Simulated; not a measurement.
**CHClGeNO (SMILES O=C=[N][GeH][Cl]), step by step**

Wanted: a series of 88 runs (U-wB97X-V/def2-SVP, wB97X-V/def2-SVP, UPBE/def2-SVP, PBE/def2-SVP, UB3LYP/def2-SVP, B3LYP/def2-SVP, UHF/def2-SVP, HF/def2-SVP, and more) of CHClGeNO and its partners. 

Program for the calculation: unnamed code.

## 1. The structure to begin with

The species is CHClGeNO (6 atoms), meant as a doublet with charge 0. As SMILES, `O=C=[N][GeH][Cl]`. The shape is that of a PBE0-D4/def2-TZVP optimisation. This is one conformer, not always the lowest. The run starts from this shape.

Bond lengths: O1–C2 1.162 Å, C2–N3 1.206 Å, N3–Ge4 1.830 Å, Ge4–Cl5 2.157 Å, Ge4–H6 1.549 Å. Angles: O1–C2–N3 176.3°, C2–N3–Ge4 138.6°, N3–Ge4–Cl5 107.6°, N3–Ge4–H6 105.4°, Cl5–Ge4–H6 108.2°.

## 2. A structure relaxation at U-wB97X-V/def2-SVP (paw set gaussian, start density atoms) (run 1)

File in.yaml:

```yaml
crystal:
  periodic: [false, false, false]
  atoms:
    - {symbol: O, position_ang: [0.024100, -1.617100, -2.245100]}
    - {symbol: C, position_ang: [-0.242900, -1.020000, -1.284700]}
    - {symbol: "N", position_ang: [-0.575200, -0.454300, -0.273000]}
    - {symbol: Ge, position_ang: [-0.153300, 1.067300, 0.651100]}
    - {symbol: Cl, position_ang: [1.946900, 0.976200, 1.132800]}
    - {symbol: H, position_ang: [-0.957700, 0.983900, 1.972700]}
basis:
  gaussian:
    orbitals: def2-SVP
magnetization:
  spin_polarized: true
  initial_magnetization: 1
hamiltonian:
  xc: {name: wB97X-V}
relax: {}
```

The run is started by

```
$ dft run in.yaml --threads 1 --pin off --max-ram 3480MiB --events-out events.jsonl --progress --plain --runs-dir runs
```

Output, shortened:

```text
Warning: RAYON_NUM_THREADS=1 ignored (pool sized by the plan → 1); use --threads N
[...]
Functional definition: wB97X-V
  name "wB97X-V"
[...]
      + integral(e_c_pw_opposite_spin*poly(b97_u_opposite, cos0, cos1)) + vv10(b, c)
1024 factors; integrals over basis functions are off by at most 2.9e-4 eV
260 factors; integrals over basis functions are off by at most 8.4e-7 eV
[...]
mean field -73608.64328369 eV, -2705.0677469453 hartree, gradient 4.4e-5 eV, S^2 0.753448; 0 other end points of the search recorded, 0 dependent functions left out
[...]
reference -73608.64328282 eV, -2705.0677469133 hartree; 36, 35 occupied and 61, 62 virtual orbitals, 1024 factors
relax step   1: F+E_penalty+E_count = -73608.64328369 eV  Δ(F+E_penalty+E_count) = +0.000e0 eV  max|allowed force component| = 5.612e-1 eV/Å  Δτ_max = 0.0000 Å  (34 SCF iters, accepted)
[...]
relax step   4: F+E_penalty+E_count = -73608.65449678 eV  Δ(F+E_penalty+E_count) = -3.504e-3 eV  max|allowed force component| = 2.781e-1 eV/Å  Δτ_max = 0.0536 Å  (35 SCF iters, accepted)
[...]
relax step   7: F+E_penalty+E_count = -73608.65727780 eV  Δ(F+E_penalty+E_count) = -2.980e-4 eV  max|allowed force component| = 2.686e-2 eV/Å  Δτ_max = 0.0135 Å  (38 SCF iters, accepted)
[...]
relax step  10: F+E_penalty+E_count = -73608.65753899 eV  Δ(F+E_penalty+E_count) = -9.384e-5 eV  max|allowed force component| = 1.257e-2 eV/Å  Δτ_max = 0.0187 Å  (36 SCF iters, accepted)
[...]
relax step  11: F+E_penalty+E_count = -73608.65754557 eV  Δ(F+E_penalty+E_count) = -6.578e-6 eV  max|allowed force component| = 1.009e-2 eV/Å  Δτ_max = 0.0034 Å  (30 SCF iters, accepted)
[...]
relax step  12: F+E_penalty+E_count = -73608.65754892 eV  Δ(F+E_penalty+E_count) = -3.354e-6 eV  max|allowed force component| = 4.287e-3 eV/Å  Δτ_max = 0.0014 Å  (27 SCF iters, accepted)
1024 factors; integrals over basis functions are off by at most 3.1e-4 eV
260 factors; integrals over basis functions are off by at most 9.2e-7 eV
[...]
mean field -73608.65754892 eV, -2705.0682711827 hartree, gradient 6.9e-5 eV, S^2 0.753560; 1 other end points of the search recorded, 0 dependent functions left out
[...]
reference -73608.65754804 eV, -2705.0682711504 hartree; 36, 35 occupied and 61, 62 virtual orbitals, 1024 factors
Total energy: -73608.65754804 eV, -2705.0682711504 hartree
Atom 0 at    -0.097045    -1.701232    -2.273744 Å, force    -0.000961     0.004287     0.003906 eV/Å
Atom 1 at    -0.250861    -1.042902    -1.322358 Å, force     0.000562    -0.003886    -0.000776 eV/Å
Atom 2 at    -0.453592    -0.403583    -0.317094 Å, force     0.001409    -0.000335    -0.002730 eV/Å
Atom 3 at    -0.133549     1.088889     0.677841 Å, force     0.000013     0.000729     0.000750 eV/Å
Atom 4 at     1.956645     1.055936     1.226225 Å, force    -0.001070    -0.000674    -0.000775 eV/Å
Atom 5 at    -0.979698     0.938891     1.962929 Å, force     0.000047    -0.000121    -0.000375 eV/Å
Dipole moment:    -0.291116     0.340329     0.193363 e Å
```

It took 4.6 min on 1 thread of Arm Neoverse V2, shared host; peak memory 0.46 GiB.

Steps, from the record of the run:

```csv
step,energy from the first frame kept (eV),largest force (eV/Å)
1,0.0000,0.7296
2,-0.0066,0.1372
3,-0.0077,0.1610
4,-0.0112,0.3273
5,-0.0132,0.1144
6,-0.0137,0.1117
7,-0.0140,0.0331
8,-0.0142,0.0142
9,-0.0141,0.0585
10,-0.0143,0.0148
11,-0.0143,0.0135
12,-0.0143,0.0059
```

After the run. Bond lengths: O1–C2 1.167 Å, C2–N3 1.208 Å, N3–Ge4 1.822 Å, Ge4–Cl5 2.161 Å, Ge4–H6 1.546 Å. Angles: O1–C2–N3 177.0°, C2–N3–Ge4 149.1°, N3–Ge4–Cl5 107.2°, N3–Ge4–H6 106.2°, Cl5–Ge4–H6 108.5°.

## 3. The singlet cation: a structure relaxation at wB97X-V/def2-SVP (paw set gaussian, start density atoms) (run 2)

File input.yaml:

```yaml
crystal:
  periodic: [false, false, false]
  atoms:
    - {symbol: O, position_ang: [0.024100, -1.617100, -2.245100]}
    - {symbol: C, position_ang: [-0.242900, -1.020000, -1.284700]}
    - {symbol: "N", position_ang: [-0.575200, -0.454300, -0.273000]}
    - {symbol: Ge, position_ang: [-0.153300, 1.067300, 0.651100]}
    - {symbol: Cl, position_ang: [1.946900, 0.976200, 1.132800]}
    - {symbol: H, position_ang: [-0.957700, 0.983900, 1.972700]}
basis:
  gaussian:
    orbitals: def2-SVP
total_charge: 1
hamiltonian:
  xc: {name: wB97X-V}
relax: {}
```

The run is started by

```
$ dft run input.yaml --threads 1 --pin off --max-ram 3480MiB --events-out events.jsonl --progress --plain --runs-dir runs
```

Output, shortened:

```text
Warning: RAYON_NUM_THREADS=1 ignored (pool sized by the plan → 1); use --threads N
[...]
[... 2 set-up lines as earlier in the session ...]
[...]
      + integral(e_c_pw_opposite_spin*poly(b97_u_opposite, cos0, cos1)) + vv10(b, c)
1024 factors; integrals over basis functions are off by at most 2.9e-4 eV
260 factors; integrals over basis functions are off by at most 8.4e-7 eV
[...]
mean field -73599.53146834 eV, -2704.7328939074 hartree, gradient 4.6e-5 eV, S^2 0.000000; 0 other end points of the search recorded, 0 dependent functions left out
[...]
reference -73599.53146702 eV, -2704.7328938589 hartree; 35, 35 occupied and 62, 62 virtual orbitals, 1024 factors
relax step   1: F+E_penalty+E_count = -73599.53146834 eV  Δ(F+E_penalty+E_count) = +0.000e0 eV  max|allowed force component| = 3.903e0 eV/Å  Δτ_max = 0.0000 Å  (37 SCF iters, accepted)
[...]
260 factors; integrals over basis functions are off by at most 9.0e-7 eV
[...]
mean field -73600.78054252 eV, -2704.7787965368 hartree, gradient 1.6e-5 eV, S^2 0.000000; 1 other end points of the search recorded, 0 dependent functions left out
[...]
reference -73600.78054120 eV, -2704.7787964881 hartree; 35, 35 occupied and 62, 62 virtual orbitals, 1024 factors
Total energy: -73600.78054120 eV, -2704.7787964881 hartree
Atom 0 at    -0.117433    -1.685497    -2.305200 Å, force    -0.000220     0.000747     0.002523 eV/Å
Atom 1 at    -0.254599    -1.039021    -1.371170 Å, force    -0.001707    -0.000407    -0.002423 eV/Å
Atom 2 at    -0.460838    -0.355802    -0.369021 Å, force     0.003054     0.000808     0.001486 eV/Å
Atom 3 at    -0.015451     0.665862     0.938770 Å, force     0.004132    -0.000373    -0.003050 eV/Å
Atom 4 at     1.964123     1.187769     1.164951 Å, force    -0.003011    -0.000942    -0.000093 eV/Å
Atom 5 at    -1.073902     1.162689     1.895470 Å, force    -0.002248     0.000167     0.001557 eV/Å
Dipole moment:    -0.334864     0.235492     0.412004 e Å
```

It took 2.4 min on 1 thread of Arm Neoverse V2, shared host; peak memory 0.29 GiB.

Steps, from the record of the run:

```csv
step,energy from the first frame kept (eV),largest force (eV/Å)
1,0.0000,4.6294
2,-0.7669,2.5832
3,-1.1367,1.3799
4,-1.2225,1.1098
5,-1.2412,0.7198
6,-1.2457,0.7877
7,-1.2489,0.0453
8,-1.2490,0.0182
9,-1.2490,0.0174
10,-1.2491,0.0051
```

After the run. Bond lengths: O1–C2 1.144 Å, C2–N3 1.230 Å, N3–Ge4 1.718 Å, Ge4–Cl5 2.060 Å, Ge4–H6 1.511 Å. Angles: O1–C2–N3 177.2°, C2–N3–Ge4 155.1°, N3–Ge4–Cl5 118.9°, N3–Ge4–H6 119.7°, Cl5–Ge4–H6 121.4°.

Runs 3 to 43 aren't shown in full; the table further down has their settings and results.

## 4. A single-point energy at U-wB97M-V/def2-SVP (paw set gaussian, start density atoms) (run 44)

File job.yaml:

```yaml
crystal:
  periodic: [false, false, false]
  atoms:
    - symbol: O
      position_ang: [-0.097045, -1.701232, -2.273744]
    - symbol: C
      position_ang: [-0.250861, -1.042902, -1.322358]
    - symbol: "N"
      position_ang: [-0.453592, -0.403583, -0.317094]
    - symbol: Ge
      position_ang: [-0.133549, 1.088889, 0.677841]
    - symbol: Cl
      position_ang: [1.956645, 1.055936, 1.226225]
    - symbol: H
      position_ang: [-0.979698, 0.938891, 1.962929]
basis:
  gaussian:
    orbitals: def2-SVP
magnetization:
  spin_polarized: true
  initial_magnetization: 1
hamiltonian:
  xc: {name: wB97M-V}
```

The run is started by

```
$ dft run job.yaml --threads 1 --pin off --max-ram 3480MiB --events-out events.jsonl --progress --plain --runs-dir runs
```

Output, shortened:

```text
Warning: RAYON_NUM_THREADS=1 ignored (pool sized by the plan → 1); use --threads N
Functional definition: wB97M-V
  name "wB97M-V"
[...]
  gx(w, u) = 1 - cx + cx01*u + cx10*w
  gss(w, u) = css00 + css04*u^4 + css10*w + css20*w^2 + css43*w^4*u^3
  gos(w, u) = cos00 + cos10*w + (cos20 + cos21*u)*w^2 + (cos60 + cos61*u)*w^6
[...]
      + integral(e_c_pw_mod_opposite_spin*gos(b97_w_opposite, b97_u_opposite)) + vv10(b, c)
939 factors; integrals over basis functions are off by at most 1.5e-3 eV
213 factors; integrals over basis functions are off by at most 9.7e-6 eV
[...]
mean field -73612.37624138 eV, -2705.2049306099 hartree, gradient 3.1e-5 eV, S^2 0.752832; 0 other end points of the search recorded, 0 dependent functions left out
reference -73612.37627309 eV, -2705.2049317753 hartree; 36, 35 occupied and 61, 62 virtual orbitals, 939 factors
Total energy: -73612.37627309 eV, -2705.2049317753 hartree
```

Wall time 26 s (1 thread of Arm Neoverse V2, shared host); peak memory 0.47 GiB.

Runs 45 to 87 aren't shown in full; the table further down has their settings and results.

## 5. The O atom: a single-point energy at USVWN5/def2-SVP (paw set gaussian, start density atoms) (run 88)

File job.yaml:

```yaml
crystal:
  periodic: [false, false, false]
  atoms:
    - {symbol: O, position_ang: [0.024100, -1.617100, -2.245100]}
basis:
  gaussian:
    orbitals: def2-SVP
magnetization:
  spin_polarized: true
  initial_magnetization: 2
hamiltonian:
  xc: {name: SVWN5}
```

The run is started by

```
$ dft run job.yaml --threads 1 --pin off --max-ram 3480MiB --events-out events.jsonl --progress --plain --runs-dir runs
```

Output:

```text
Warning: RAYON_NUM_THREADS=1 ignored (pool sized by the plan → 1); use --threads N
Functional definition: SVWN5
  name "SVWN5"
  exchange = slater_x
  correlation = vwn5_c
123 factors; their error is unknown
mean field evaluation 1: about -2025.1555 eV, gradient 6.8e0 eV
mean field evaluation 2: about -2025.1957 eV, gradient 5.9e0 eV
mean field evaluation 4: about -2025.3268 eV, gradient 3.8e-3 eV
mean field evaluation 8: about -2025.3223 eV, gradient 1.6e-5 eV
mean field evaluation 16: about -2025.2074 eV, gradient 5.8e0 eV
mean field -2025.32225953 eV, -74.4292202250 hartree, gradient 1.6e-5 eV, S^2 2.001997; 2 other end points of the search recorded, 0 dependent functions left out
reference -2025.32226608 eV, -74.4292204658 hartree; 5, 3 occupied and 9, 11 virtual orbitals, 123 factors
Total energy: -2025.32226608 eV, -74.4292204658 hartree
```

Run time: 0.14 s. Hardware: 1 thread of Arm Neoverse V2, shared host.

(Continued in part 2 of 2.)
